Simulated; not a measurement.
# Co2Si3Ru: from a guess to a relaxed structure, part 2 of 2

Where does this trial cell of Co2Si3Ru go when cell and atoms are let free?

DFT PBE, scalar-relativistic, plane waves, PAW.

## Step 4: Relaxation on the finer mesh

The end of the coarse run is made exact in the group found at a tolerance of 0.06 Å and reduced to its primitive cell.

File input.yaml:

```yaml
crystal:
  lattice:
    - [3.9984423942, 0.0, 0.0]
    - [-1.9992211971, 3.462752689, 0.0]
    - [0.0, 0.0, 5.0202014496]
  atoms:
    - { symbol: Co, position: [0.6666666667, 0.3333333333, 0.8346614209], spin: 0.87 }
    - { symbol: Co, position: [0.3333333333, 0.6666666667, 0.1653385791], spin: 0.87 }
    - { symbol: Si, position: [0.0, 0.0, 0.0] }
    - { symbol: Si, position: [0.3333333333, 0.6666666667, 0.6894287818] }
    - { symbol: Si, position: [0.6666666667, 0.3333333333, 0.3105712182] }
    - { symbol: Ru, position: [0.0, 0.0, 0.5], spin: 0.28 }
basis:
  ecutwfc: 420
kpoints:
  mp_grid: { grid: [12, 12, 8] }
hamiltonian:
  xc: pbe
scf:
  occupations: { method: gaussian, width: 0.1 }
output:
  forces: true
  stress: true
  eigenvalues: true
  populations: true
  write_density: true
  write_potential: true
  elf: true
  volumetric_format: npy
magnetization:
  spin_polarized: true
relax:
  adjacent_minimum: "off"
  f_tol: 0.01
  max_steps: 80
  cell: { stress_tol: 0.05 }
```

Started as:

```console
dft run input.yaml --threads 1 --pin off --max-ram 2560MiB --backend cpu --events-out ev --progress --plain --runs-dir out
```

The program printed:

```text
Warning: RAYON_NUM_THREADS=1 ignored (pool sized by the plan → 1); use --threads N
Engine: dft, aarch64-unknown-linux-gnu
Pseudopotentials: kind: paw
Pseudopotential: Co, paw, valence charge 17, recommended cutoff 420 eV (normal), Co.paw
Pseudopotential: Si, paw, valence charge 4, recommended cutoff 420 eV (normal), Si.paw
Pseudopotential: Ru, paw, valence charge 16, recommended cutoff 420 eV (normal), Ru.paw
Functional definition: PBE
  parameter kappa = 0.804
  parameter beta = 0.06672455060314922
  exchange = pbe_x(kappa = kappa, mu = beta*pi^2/3)
  correlation = pbe_c(beta = beta)
Crystal: 6 atoms, lattice volume = 69.508 Å³
Basis set: ecut = 420 eV, 1397 PW (Γ), exchange–correlation on 54×54×72 points (8 copies of the dense FFT grid, shifted against one another)
Bands: 39, of which v1, the nominal top of the filled ones, is band 31 counted from 1 (30 counted from 0)
Symmetry: 12 space group operations
Space group: P-3m1 (ITA 164), of the structure as read, at distance tolerance 4.1e-5 Å
Magnetic group: BNS 164.85 (UNI 1315), of the structure as read, at distance tolerance 4.1e-5 Å
k-points: 131 of 1152
Non-local potential: Co, projectors of the file, l = 0: 3, l = 1: 2, l = 2: 3, l = 3: 1
Non-local potential: Si, projectors of the file, l = 0: 2, l = 1: 2, l = 2: 2
Non-local potential: Ru, projectors of the file, l = 0: 3, l = 1: 2, l = 2: 2, l = 3: 1
PAW form: soft (Blöchl's): semilocal exchange-correlation on the pseudo side does not see the compensation charge
PAW one-centre angular grid: Co, 590 points (default); XC on 64 Gauss nodes
PAW one-centre angular grid: Si, 110 points (default); XC on 64 Gauss nodes
PAW one-centre angular grid: Ru, 590 points (default); XC on 64 Gauss nodes
Initial density: superposition of atomic densities (chi_scale 0.1, normalization cell)
Starting moments: Σ|m| = 2.02 μB on 3 of 6 sites
Initial wavefunctions: pseudopotential atomic-orbital guess
Functional: x = pbe(κ = 0.804, μ = 0.2195149727645171), c = pbe(β = 0.06672455060314922)
SCF iter   1: F=—  HF=-18039.507621 eV  |F-HF|=—  |Δ(HF+E_count)|=         —  Δρ=5.14e-2 (↑4.22e-2 ↓5.14e-2)  dr2=5.80e0  dr2_m=1.10e-1  M=1.725 μB ∫|m|=1.931 μB  β_m=0.30  ethr=3.10e-3  ⟨swp⟩=6.9  Hψ=40550  notcnv=0
Mixer restart at iter 1: flushing history
preconditioner: auto → Kerker (q_TF=auto, 2.677 Å⁻¹)  [metal: Δε(μ)=0.003 eV  Ē_g=7.059 eV  σ=0.100 eV  W_gap=0.02  n_scr=22 (ndim 8)  ℏωp=27.5 eV  f_vac=0.000  D(μ)=1.99/eV (n_scr^D=20)]
spin=Collinear: Kerker preconditioning applied to the charge; magnetization (m = ρ↑ − ρ↓) channel mixes plain (no charge-response kernel on spin).
SCF iter   2: F=—  HF=-18038.107287 eV  |F-HF|=—  |Δ(HF+E_count)|=    1.40e0  Δρ=2.61e-2 (↑2.59e-2 ↓2.61e-2)  dr2=2.28e0  dr2_m=6.84e-2  M=1.773 μB ∫|m|=1.978 μB  β_m=0.39  ethr=3.10e-3  ⟨swp⟩=2.4  Hψ=17788  notcnv=0  defer=593
SCF iter   3: F=—  HF=-18039.531874 eV  |F-HF|=—  |Δ(HF+E_count)|=    1.42e0  Δρ=1.59e-2 (↑1.52e-2 ↓1.59e-2)  dr2=8.77e-1  dr2_m=2.49e-2  M=1.798 μB ∫|m|=2.004 μB  β_m=0.61  ethr=3.10e-3  ⟨swp⟩=2.1  Hψ=13744  notcnv=0  defer=593
SCF iter   4: F=—  HF=-18040.608397 eV  |F-HF|=—  |Δ(HF+E_count)|=    1.08e0  Δρ=2.01e-2 (↑2.01e-2 ↓2.00e-2)  dr2=1.13e0  dr2_m=3.62e-3  M=1.813 μB ∫|m|=2.004 μB  β_m=0.65  ethr=1.41e-3  ⟨swp⟩=2.1  Hψ=13792  notcnv=0  defer=541
SCF iter   5: F=—  HF=-18040.978961 eV  |F-HF|=—  |Δ(HF+E_count)|=   3.71e-1  Δρ=4.13e-3 (↑4.13e-3 ↓3.94e-3)  dr2=2.41e-2  dr2_m=2.26e-4  M=1.812 μB ∫|m|=1.997 μB  β_m=0.76  ethr=1.41e-3  ⟨swp⟩=2.7  Hψ=16882  notcnv=0  defer=541
SCF iter   6: F=—  HF=-18040.976799 eV  |F-HF|=—  |Δ(HF+E_count)|=         —  Δρ=5.54e-3 (↑4.92e-3 ↓5.54e-3)  dr2=4.24e-2  dr2_m=1.22e-4  M=1.824 μB ∫|m|=2.014 μB  β_m=0.76  ethr=3.88e-5  ⟨swp⟩=2.3  Hψ=16730  notcnv=0  defer=516
Mixer restart at iter 6: flushing history
SCF iter   7: F=—  HF=-18040.984339 eV  |F-HF|=—  |Δ(HF+E_count)|=   7.54e-3  Δρ=5.83e-3 (↑5.83e-3 ↓5.46e-3)  dr2=4.69e-2  dr2_m=2.89e-5  M=1.825 μB ∫|m|=2.012 μB  β_m=0.56  ethr=3.88e-5  ⟨swp⟩=2.0  Hψ=19893  notcnv=0  defer=543
SCF iter   8: F=—  HF=-18040.974786 eV  |F-HF|=—  |Δ(HF+E_count)|=   9.55e-3  Δρ=6.88e-4 (↑6.88e-4 ↓3.81e-4)  dr2=3.01e-4  dr2_m=3.58e-5  M=1.827 μB ∫|m|=2.017 μB  β_m=0.72  ethr=3.88e-5  ⟨swp⟩=2.3  Hψ=17945  notcnv=0  defer=541
SCF iter   9: F=—  HF=-18040.974542 eV  |F-HF|=—  |Δ(HF+E_count)|=   2.44e-4  Δρ=3.54e-4 (↑3.54e-4 ↓2.21e-4)  dr2=1.21e-4  dr2_m=4.11e-6  M=1.827 μB ∫|m|=2.018 μB  β_m=0.86  ethr=4.86e-7  ⟨swp⟩=2.0  Hψ=18833  notcnv=0  defer=532
SCF iter  10: F=—  HF=-18040.974535 eV  |F-HF|=—  |Δ(HF+E_count)|=   6.85e-6  Δρ=1.61e-4 (↑1.61e-4 ↓1.45e-4)  dr2=4.35e-5  dr2_m=8.95e-8  M=1.827 μB ∫|m|=2.019 μB  β_m=0.90  ethr=1.96e-7  ⟨swp⟩=2.0  Hψ=12947  notcnv=0  defer=527
SCF iter  11: F=—  HF=-18040.974535 eV  |F-HF|=—  |Δ(HF+E_count)|=   6.42e-7  Δρ=2.76e-5 (↑9.98e-6 ↓2.76e-5)  dr2=5.94e-7  dr2_m=8.49e-8  M=1.828 μB ∫|m|=2.019 μB  β_m=0.95  ethr=7.01e-8  ⟨swp⟩=2.0  Hψ=12913  notcnv=0  defer=526
SCF iter  12: F=—  HF=-18040.974535 eV  |F-HF|=—  |Δ(HF+E_count)|=   3.68e-7  Δρ=1.96e-5 (↑8.04e-6 ↓1.96e-5)  dr2=3.38e-7  dr2_m=2.22e-8  M=1.828 μB ∫|m|=2.019 μB  β_m=0.97  ethr=9.58e-10  ⟨swp⟩=2.0  Hψ=16985  notcnv=0  defer=526
SCF iter  13: F=—  HF=-18040.974535 eV  |F-HF|=—  |Δ(HF+E_count)|=   1.82e-8  Δρ=3.71e-6 (↑2.76e-6 ↓3.71e-6)  dr2=1.70e-8  dr2_m=1.68e-10  M=1.828 μB ∫|m|=2.019 μB  β_m=0.90  ethr=5.46e-10  ⟨swp⟩=2.0  Hψ=13164  notcnv=0  defer=526
SCF iter  14: F=-18040.974535 eV  HF=-18040.974535 eV  |F-HF|=5.97e-10  |Δ(HF+E_count)|=   1.22e-9  Δρ=5.47e-7 (↑5.47e-7 ↓4.12e-7)  dr2=7.05e-10  dr2_m=8.95e-12  M=1.828 μB ∫|m|=2.019 μB  ethr=2.74e-11  ⟨swp⟩=11.1  Hψ=60709  notcnv=0
SCF 1 converged in 14 iterations: F = -18040.974535 eV  dr2 = 7.05e-10
relax step   1: F+E_penalty+E_count = -18040.97453521 eV  Δ(F+E_penalty+E_count) = +0.000e0 eV  max|allowed force component| = 4.393e-2 eV/Å  Δτ_max = 0.0000 Å  P = +0.223 GPa  Ω = 69.508 Å³  (14 SCF iters, dr2 threshold 1.00e-7 eV, accepted)
[... 14 lines left out ...]
relax step   2: F+E_penalty+E_count = -18040.97475670 eV  Δ(F+E_penalty+E_count) = -2.215e-4 eV  max|allowed force component| = 2.742e-2 eV/Å  Δτ_max = 0.0017 Å  P = +0.085 GPa  Ω = 69.555 Å³  energy of the carried Pulay correction = -2.457e-5 eV  (7 SCF iters, dr2 threshold 6.00e-7 eV, accepted)
[... 11 lines left out ...]
relax step   3: F+E_penalty+E_count = -18040.97487967 eV  Δ(F+E_penalty+E_count) = -1.230e-4 eV  max|allowed force component| = 1.692e-3 eV/Å  Δτ_max = 0.0029 Å  P = +0.040 GPa  Ω = 69.573 Å³  energy of the carried Pulay correction = -3.430e-5 eV  (7 SCF iters, dr2 threshold 1.90e-7 eV, accepted)
[... 12 lines left out ...]
relax step   4: F+E_penalty+E_count = -18040.97491737 eV  Δ(F+E_penalty+E_count) = -3.770e-5 eV  max|allowed force component| = 1.738e-3 eV/Å  Δτ_max = 0.0000 Å  P = +0.040 GPa  Ω = 69.573 Å³  stress off target by 4.27e-2 GPa  SCF on the basis re-selected at this cell (its energy is not comparable with the rows above)  (8 SCF iters)
basis re-selected at this cell: Δ(F+E_penalty+E_count) = -3.770e-5 eV, ΔP = +0.001 GPa vs the last step (what re-selecting the basis moved, of the pressure what is left beyond the Pulay correction that the steps carried, after the strain that the cell walked since its last selection, with what the two solves' SCF thresholds leave and, on support functions, any second-order correction that the steps lacked; it is no measure of the basis error at this ecutwfc). This SCF's stress stands 4.27e-2 GPa from its target on what of the cell is left free (relax.cell.stress_tol is 5.00e-2 GPa) and its largest allowed force component is 1.74e-3 eV/Å (relax.f_tol is 1.00e-2 eV/Å): within both
SCF converged after 8 iterations
Magnetization: 1.8313 μB (31.9157 up, 30.0843 down)
Absolute magnetization: 2.0262 μB (∫|ρ↑−ρ↓|, with the PAW one-centre terms)
Spin contamination: 0.0465 ħ² per cell (⟨S²⟩ above its minimum at these occupations)
Per-site moments (μB) at R_I (Å): [(0.7946677213796652, 0.9883349335499997), (0.7946677213796652, 0.9883349335499997), (0.005568985862739389, 1.0115115574531697), (0.004554455116253347, 0.9883349335499997), (0.0045544551162531675, 0.9883349335499997), (0.26207060737448534, 1.029071513087117)]
Free energy (F): -18040.974917 eV
Harris-Foulkes:  -18040.974917 eV  (|F-HF|=3.64e-12)
Internal energy: -18040.967401 eV  (E = F + TS)
E sigma→0 (E₀):  -18040.971159 eV
Entropy (-TS):   -0.007516 eV (-1.253 meV/atom)
Fermi energy:    17.796455 eV
--- Per-component energies (eV) ---
  E_band       = -549.847547
  E_kinetic    = 1564.802369
  E_local      = -8771.572277  (includes V_loc(G=0)·N_el)
  E_nonlocal   = 1331.332395
  E_hartree    = 3671.062648
  E_xc         = -682.066013
  E_vxc        = -800.863649  (∫ρ·V_xc dr)
  E_paw        = -8034.437340  (= ΣΔE_a)
  E_vpaw       = -1215.671705  (= ΣTr[D̂ρ^β])
  E_aug_tail   = -0.000144  (compensation charges beyond the density's cutoff)
  E_ewald      = -7120.089039
  E_smearing   = -0.007516  (= −TS)
  E_closure    = -0.000000  (closes the sum)
  Σ components = -18040.974917   (vs F -18040.974917, Δ=0.00e0)
--- Forces (eV/Å), atoms counted from 1 ---
  atom   1  Co    -0.00000000    -0.00000000    -0.00173831
  atom   2  Co     0.00000000     0.00000000     0.00173831
  atom   3  Si     0.00000000     0.00000000     0.00000000
  atom   4  Si    -0.00000000     0.00000000     0.00157657
  atom   5  Si     0.00000000    -0.00000000    -0.00157657
  atom   6  Ru    -0.00000000     0.00000000     0.00000000
  max |Σ_I F_I| component: 5.78e-18 eV/Å
--- Stress (GPa, compression-positive) ---
        0.042689       0.000000      -0.000000
        0.000000       0.042689      -0.000000
       -0.000000      -0.000000       0.036099
  P = ⅓ Tr σ = 0.0405 GPa (0.405 kbar)
--- Band table (eV; the first three rows and the last of 262) ---
  k-point 0 ↑: bands = ["-77.9904", "-77.9856", "-55.2271", "-41.3168", "-41.3168", "-41.2994", "-41.2994", "-41.2811", "-41.2627", "-25.3458", "-25.3053", "-25.3053", "4.0117", "8.8740", "9.0094", "11.9841", "11.9841", "12.6437", "12.6437", "13.2400", "13.2400", "15.1479", "15.4959", "15.4959", "15.5027", "15.5027", "15.5650", "16.1639", "16.1639", "16.3104", "18.0895", "19.0654", "19.0654", "19.0718", "20.0483", "20.0483", "20.4869", "20.4869", "20.6316"]
[... 3 lines left out ...]
--- Relaxed structure (3 steps of the walk, 3 accepted, 1 SCFs on fresh bases) ---
  F+E_penalty+E_count = -18040.97491737 eV   max|allowed force component| = 1.738e-3 eV/Å   (the final SCF, on the basis selected at the relaxed cell)
  cell:  # Å, volume = 69.5732 Å³
    - [3.9968691186408978, 1.498339268397392e-33, 6.844424224193142e-19]
    - [-1.9984345593204489, 3.4613901923445374, -1.711106056048293e-19]
    - [8.593443402247156e-19, 2.480713430776576e-19, 5.028880042937588]
  atoms:
    - { symbol: Co, position: [0.6666666666666665, 0.3333333333333332, 0.8350553722080613] }
    - { symbol: Co, position: [0.3333333333333332, 0.6666666666666664, 0.16494462779193866] }
    - { symbol: Si, position: [-1.6031386039895057e-37, 1.3518377274958151e-36, -7.198928724078005e-21] }
    - { symbol: Si, position: [0.3333333333333332, 0.6666666666666664, 0.688503858711048] }
    - { symbol: Si, position: [0.6666666666666665, 0.3333333333333332, 0.3114961412889519] }
    - { symbol: Ru, position: [-2.407412430484045e-35, -6.018531076210112e-36, 0.5] }
--- Löwdin populations: 6 sites ---
  site symbol       q [e]    m [muB]
     0     Co     16.5800     0.7563
     1     Co     16.5800     0.7563
     2     Si      3.9983     0.0420
     3     Si      3.9913     0.0309
     4     Si      3.9913     0.0309
     5     Ru     16.1266     0.2820
  spilling = 0.011815 (of n_electrons = 62.000000)
```

Wall time 3.8 min (1 thread of Arm Neoverse V2, shared host); peak memory 0.76 GiB.

Relaxation path:

| step | energy from step 1 (eV/cell) | largest force component (eV/Å) | pressure (GPa) | volume (Å³) |
| --- | --- | --- | --- | --- |
| 1 | 0.0000 | 0.0439 | 0.22 | 69.51 |
| 2 | -0.0002 | 0.0274 | 0.09 | 69.55 |
| 3 | -0.0003 | 0.0017 | 0.04 | 69.57 |
| 4 | -0.0004 | 0.0017 | 0.04 | 69.57 |

Step 1 is the start. Step 4 repeats the geometry before it on a plane-wave basis chosen anew for that cell, so its energy need not be comparable with the rows above.

|  | before | after | change |
| --- | --- | --- | --- |
| a (Å) | 3.998 | 3.997 | 0.0 % |
| b (Å) | 3.998 | 3.997 | 0.0 % |
| c (Å) | 5.020 | 5.029 | +0.2 % |
| volume (Å³/atom) | 11.58 | 11.60 | +0.1 % |
| shortest distance (Å) | 2.389 | 2.396 | +0.3 % |
| space group (0.01 Å) | P-3m1 | P-3m1 | same |

The run keeps the 12 symmetry operations of the start, so it could not have lowered the symmetry.

By site:

```csv
atom,moment in the atom's sphere (μB),Löwdin electrons
Co1,0.79,16.58
Co2,0.79,16.58
Si3,0.01,4.00
Si4,0.00,3.99
Si5,0.00,3.99
Ru6,0.26,16.13
```

The Löwdin counts miss 0.73 of the 62 electrons, which the atomic orbitals do not span, so they are no charges.

Density in a lattice plane of the grid's cell (edges 4.00 and 5.03 Å, at 0.000 of the third edge), which holds Si and Ru.

Values in e/Å³, 12 rows by 10 columns:
```
 0.22  0.32  0.38  0.31  0.28  0.29  0.28  0.31  0.38  0.32
 0.43  0.40  0.32  0.29  0.33  0.37  0.32  0.30  0.32  0.40
 0.47  0.40  0.30  0.29  0.35  0.39  0.34  0.29  0.30  0.40
 1.81  1.08  0.44  0.32  0.32  0.34  0.32  0.32  0.44  1.08
 7.82  5.04  1.11  0.36  0.28  0.27  0.28  0.36  1.11  5.04
10.10  8.09  1.94  0.40  0.26  0.24  0.26  0.40  1.94  8.09
 7.82  5.04  1.11  0.36  0.28  0.27  0.28  0.36  1.11  5.04
 1.81  1.08  0.44  0.32  0.32  0.34  0.32  0.32  0.44  1.08
 0.47  0.40  0.30  0.29  0.34  0.39  0.35  0.29  0.30  0.40
 0.43  0.40  0.32  0.30  0.32  0.37  0.33  0.29  0.32  0.40
 0.22  0.32  0.38  0.31  0.28  0.29  0.28  0.31  0.38  0.32
 0.05  0.19  0.39  0.31  0.26  0.26  0.26  0.31  0.39  0.19
```
Columns run along the first of these edges and rows up along the second, over one cell in 10 and 12 even steps from the bottom left corner. Atoms in the plane (fractional): Si at (1.00, 1.00), Ru at (0.00, 0.50).

ELF in the same plane.

Ten even steps from ' ' (0.14) to '@' (0.67):
```
--..::++%%%%**==--::::::--==**%%%%++::..
----++##%%##++--::::::::::--++##%%##++--
%%%%%%%%##++==--::::::::::--==++##%%%%%%
@@%%%%**++====----======----====++**%%%%
++++==========++++++++++++++==========++
----::..::--++****######****++--::..::--
%%##++::..::==**************==::..::++##
@@@@@@**--::--==++++++++++==--::--**@@@@
++##@@@@++::::--==========--::::++@@@@##
  --@@@@**::..::----------::..::**@@@@--
++##@@@@++::::--==========--::::++@@@@##
@@@@@@**--::--==++++++++++==--::--**@@@@
%%##++::..::==**************==::..::++##
----::..::--++****######****++--::..::--
++++==========++++++++++++++==========++
@@%%%%**++====----======----====++**%%%%
%%%%%%%%##++==--::::::::::--==++##%%%%%%
----++##%%##++--::::::::::--++##%%##++--
--..::++%%%%**==--::::::--==**%%%%++::..
##--..==%%%%##++==------==++##%%%%==..--
```
Columns run along the first of these edges and rows up along the second, over one cell in 20 and 20 even steps from the bottom left corner. Atoms in the plane (fractional): Si at (1.00, 1.00), Ru at (0.00, 0.50).

Both are smooth fields of the valence electrons: close to the nuclei they are not physical.

Spin density (up less down) in a lattice plane of the grid's cell (edges 4.00 and 5.03 Å, at 0.000 of the third edge), which holds Si and Ru.

Values in e/Å³, 12 rows by 10 columns:
```
 0.00  0.00  0.00  0.00  0.00  0.00  0.00  0.00  0.00  0.00
 0.01  0.01  0.00  0.00  0.00  0.00  0.00  0.00  0.00  0.01
 0.00  0.00  0.00  0.00  0.00  0.00  0.00  0.00  0.00  0.00
-0.01  0.02  0.01  0.00  0.00  0.00  0.00  0.00  0.01  0.02
 0.03  0.12  0.04  0.00  0.00  0.00  0.00  0.00  0.04  0.12
 0.18  0.10  0.04  0.01  0.00  0.00  0.00  0.01  0.04  0.10
 0.03  0.12  0.04  0.00  0.00  0.00  0.00  0.00  0.04  0.12
-0.01  0.02  0.01  0.00  0.00  0.00  0.00  0.00  0.01  0.02
 0.00  0.00  0.00  0.00  0.00  0.00  0.00  0.00  0.00  0.00
 0.01  0.01  0.00  0.00  0.00  0.00  0.00  0.00  0.00  0.01
 0.00  0.00  0.00  0.00  0.00  0.00  0.00  0.00  0.00  0.00
 0.00  0.00  0.00 -0.01 -0.01 -0.01 -0.01 -0.01  0.00  0.00
```
Columns run along the first of these edges and rows up along the second, over one cell in 10 and 12 even steps from the bottom left corner. Atoms in the plane (fractional): Si at (1.00, 1.00), Ru at (0.00, 0.50).

The highest ELF values outside the cores: 0.69 on the Si–Ru line, 0.8 Å from Si; 0.65 on the Si–Co line, 1.0 Å from Si.

## Step 5: A run with other settings

File input.yaml:

```yaml
crystal:
  lattice:
    - [3.9968691186, 0.0, 0.0]
    - [-1.9984345593, 3.4613901923, 0.0]
    - [0.0, 0.0, 5.0288800429]
  atoms:
    - { symbol: Co, position: [0.6666666667, 0.3333333333, 0.8350553722], spin: 0.87 }
    - { symbol: Co, position: [0.3333333333, 0.6666666667, 0.1649446278], spin: 0.87 }
    - { symbol: Si, position: [0.0, 0.0, 0.0] }
    - { symbol: Si, position: [0.3333333333, 0.6666666667, 0.6885038587] }
    - { symbol: Si, position: [0.6666666667, 0.3333333333, 0.3114961413] }
    - { symbol: Ru, position: [0.0, 0.0, 0.5], spin: 0.28 }
basis:
  ecutwfc: "20 eV"
kpoints:
  mp_grid: { grid: [12, 12, 8] }
hamiltonian:
  xc: pbe
scf:
  occupations: { method: gaussian, width: 0.1 }
  max_iter: 75
output:
  forces: true
  eigenvalues: true
  stress: true
magnetization:
  spin_polarized: true
```

Started as:

```console
dft run input.yaml --threads 1 --pin off --max-ram 2560MiB --backend cpu --events-out ev --progress --plain --runs-dir out
```

The program printed:

```text
Error: inconsistent input (basis.ecutwfc, kpoints): the smallest per-k basis holds n_pw = 11 plane waves (k-point 113, counted from 0 among those solved) but the deck needs at least 33 band(s) per channel, and no run solves more bands than the smallest per-k basis has plane waves; raise basis.ecutwfc until the smallest per-k basis, which caps the automatic band count, holds at least 33 plane waves
```

Run time: 0.07 s. Hardware: 1 thread of Arm Neoverse V2, shared host; peak memory 0.075 GiB.

## Step 6: Reading the log

Nothing was computed: the input was turned down at the start. Its message: «inconsistent input (basis.ecutwfc, kpoints): the smallest per-k basis holds n_pw = 11 plane waves (k-point 113, counted from 0 among those solved) but the deck needs at least 33 band(s) per channel ...»

The suspect setting: basis.ecutwfc is 20 eV. The basis cutoff is far too low: the plane waves can't represent the orbitals near the cores. At this value the smallest basis holds 11 plane waves, fewer than the 33 bands to be solved.

Fix: set basis.ecutwfc to 420.

## Step 7: Outcome

What follows sums up all 2 parts. Changes of volume or cell count from the first structure of part 1.

| quantity | value |
| --- | --- |
| symmetry at the end (tolerance 0.05 Å) | space group P-3m1 (No. 164) |
| conventional cell | a = 3.997 Å, b = 3.997 Å, c = 5.029 Å, α = 90.00°, β = 90.00°, γ = 120.00° |
| volume | 11.60 Å³/atom |
| energy over the elements | -0.42 eV/atom |
| gap on the mesh | none (metal) |
| total moment | 1.83 μB/cell |

**Reading.** The space group P-3m1 (No. 164) is kept, and the volume per atom shrinks by 12.9 % from the first guess. It lies below the elements, which doesn't yet make it stable: competing phases were not computed in this session. No finished test with a distortion of lower symmetry is shown, so the end may be a saddle point. Other magnetic orders were not searched.
